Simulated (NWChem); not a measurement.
```csv
,SMILES,formula,geometry optimised at
A,C([SiH]1OCO1)#C,C3H4O2Si,PBE0/def2-SVP
B,CCC(C)C,C5H12,PBE0/def2-SVP
C,C([SiH3])#C,C2H4Si,PBE0/def2-SVP
D,CCC(C)=O,C4H8O,PBE0/def2-SVP
```

Task: Rank by dipole moment, lowest first, as NWChem gives it at B3LYP/STO-3G. Flexible species stand in one conformer each, which need not be the lowest.

Result: B (0.07 D), C (0.44 D), A (0.92 D), D (1.69 D)
